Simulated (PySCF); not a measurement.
**CAM-B3LYP/6-31G(d) (spherical functions) run of CH4AlClS (SMILES C[S][AlH][Cl])**

Aim: the vertical ionisation energy of CH4AlClS at CAM-B3LYP/6-31G* (spherical functions), from 2 runs. 

The results are computed with PySCF 2.14.0.

## 1. The structure to begin with

CH4AlClS has 8 atoms, charge 0, and is taken as a singlet. SMILES: `C[S][AlH][Cl]`. The coordinates come from a PBE0-D4/def2-TZVP relaxation. This is one conformer, not always the lowest.

Bond lengths: C1–S2 1.824 Å, S2–Al3 2.158 Å, Al3–Cl4 2.092 Å, C1–H5 1.091 Å, C1–H6 1.089 Å, C1–H7 1.089 Å, Al3–H8 1.574 Å. Angles: C1–S2–Al3 100.1°, S2–Al3–Cl4 118.0°, S2–C1–H5 112.0°, S2–C1–H6 108.6°, S2–C1–H7 108.7°, S2–Al3–H8 120.9°, Cl4–Al3–H8 121.0°, H5–C1–H6 109.0°, H5–C1–H7 109.0°, H6–C1–H7 109.4°.

## 2. The energy at CAM-B3LYP/6-31G(d) (spherical functions)

job.py

```python
from pyscf import gto, dft

molecule = gto.Mole()
molecule.atom = '''
C     -1.897096     1.558646    -1.072042
S     -1.545985    -1.815838    -0.463172
Al     2.181878    -1.863270     1.189583
Cl     3.668714    -5.347736     2.316426
H     -0.233759     2.626341    -0.488872
H     -2.198507     1.835113    -3.088757
H     -3.534922     2.247829    -0.034393
H      3.733343     0.650822     1.535780
'''
molecule.unit = 'bohr'
molecule.basis = '6-31g*'
molecule.max_memory = 1860
molecule.verbose = 3
molecule.build()

mf = dft.RKS(molecule)
mf.xc = 'cam-b3lyp'
mf.grids.level = 5
mf.conv_tol = 1e-10
mf.kernel()
if not mf.converged:
    mf = mf.newton().run(mf.mo_coeff, mf.mo_occ)

etot = mf.e_tot
print(f'total energy: {etot:.8f} hartree')
```

Launch:

```sh
$ OMP_NUM_THREADS=1 python job.py
```

Standard output:

```text
converged SCF energy = -1141.3764908948
total energy: -1141.37649089 hartree
```

It took 31 s on 1 thread of Arm Neoverse V1, shared host; peak memory 0.4 GiB.

## 3. The doublet cation, same level

run.py

```python
from pyscf import gto, dft

mol = gto.Mole()
mol.atom = '''
C     -1.897096     1.558646    -1.072042
S     -1.545985    -1.815838    -0.463172
Al     2.181878    -1.863270     1.189583
Cl     3.668714    -5.347736     2.316426
H     -0.233759     2.626341    -0.488872
H     -2.198507     1.835113    -3.088757
H     -3.534922     2.247829    -0.034393
H      3.733343     0.650822     1.535780
'''
mol.basis = '6-31g*'
mol.unit = 'bohr'
mol.verbose = 4
mol.charge = 1
mol.max_memory = 1860
mol.spin = 1
mol.build()

mf = dft.UKS(mol)
mf.xc = 'cam-b3lyp'
mf.grids.level = 5
mf.conv_tol = 1e-10
mf.kernel()
if not mf.converged:
    mf = mf.newton().run(mf.mo_coeff, mf.mo_occ)

energy = mf.e_tot
print(f'total energy: {energy:.8f} hartree')
```

Launch:

```sh
$ OMP_NUM_THREADS=1 python run.py
```

Standard output:

```text
PySCF version 2.14.0

[... 57 lines left out ...]
WARN: HOMO -0.306707236731577 >= LUMO -0.306707236731576
[... 54 lines left out ...]
converged SCF energy = -1141.02438421739  <S^2> = 0.75362568  2S+1 = 2.0036224
total energy: -1141.02438422 hartree
```

Wall time 55 s (1 thread of Arm Neoverse V1, shared host); peak memory 0.42 GiB.

## 4. Outcome

Level: CAM-B3LYP/6-31G* (spherical functions).

```
                                          quantity           value
                    singlet CH4AlClS: total energy  -1141.37649 Eh
                   singlet CH4AlClS: dipole moment          2.88 D
                     singlet CH4AlClS: HOMO energy        -8.63 eV
                     singlet CH4AlClS: LUMO energy        -0.15 eV
                   singlet CH4AlClS: HOMO–LUMO gap         8.48 eV
                      doublet cation: total energy  -1141.02438 Eh
doublet cation: HOMO energy (highest over α and β)       -14.89 eV
 doublet cation: LUMO energy (lowest over α and β)       -10.55 eV
                              doublet cation: ⟨S²⟩           0.754
vertical ionisation energy (to the doublet cation)        9.581 eV
```

What this shows: Removing an electron at fixed nuclei costs 9.58 eV (924 kJ/mol). −ε(HOMO) before ionisation, 8.63 eV, is 0.95 eV below this ionisation energy.
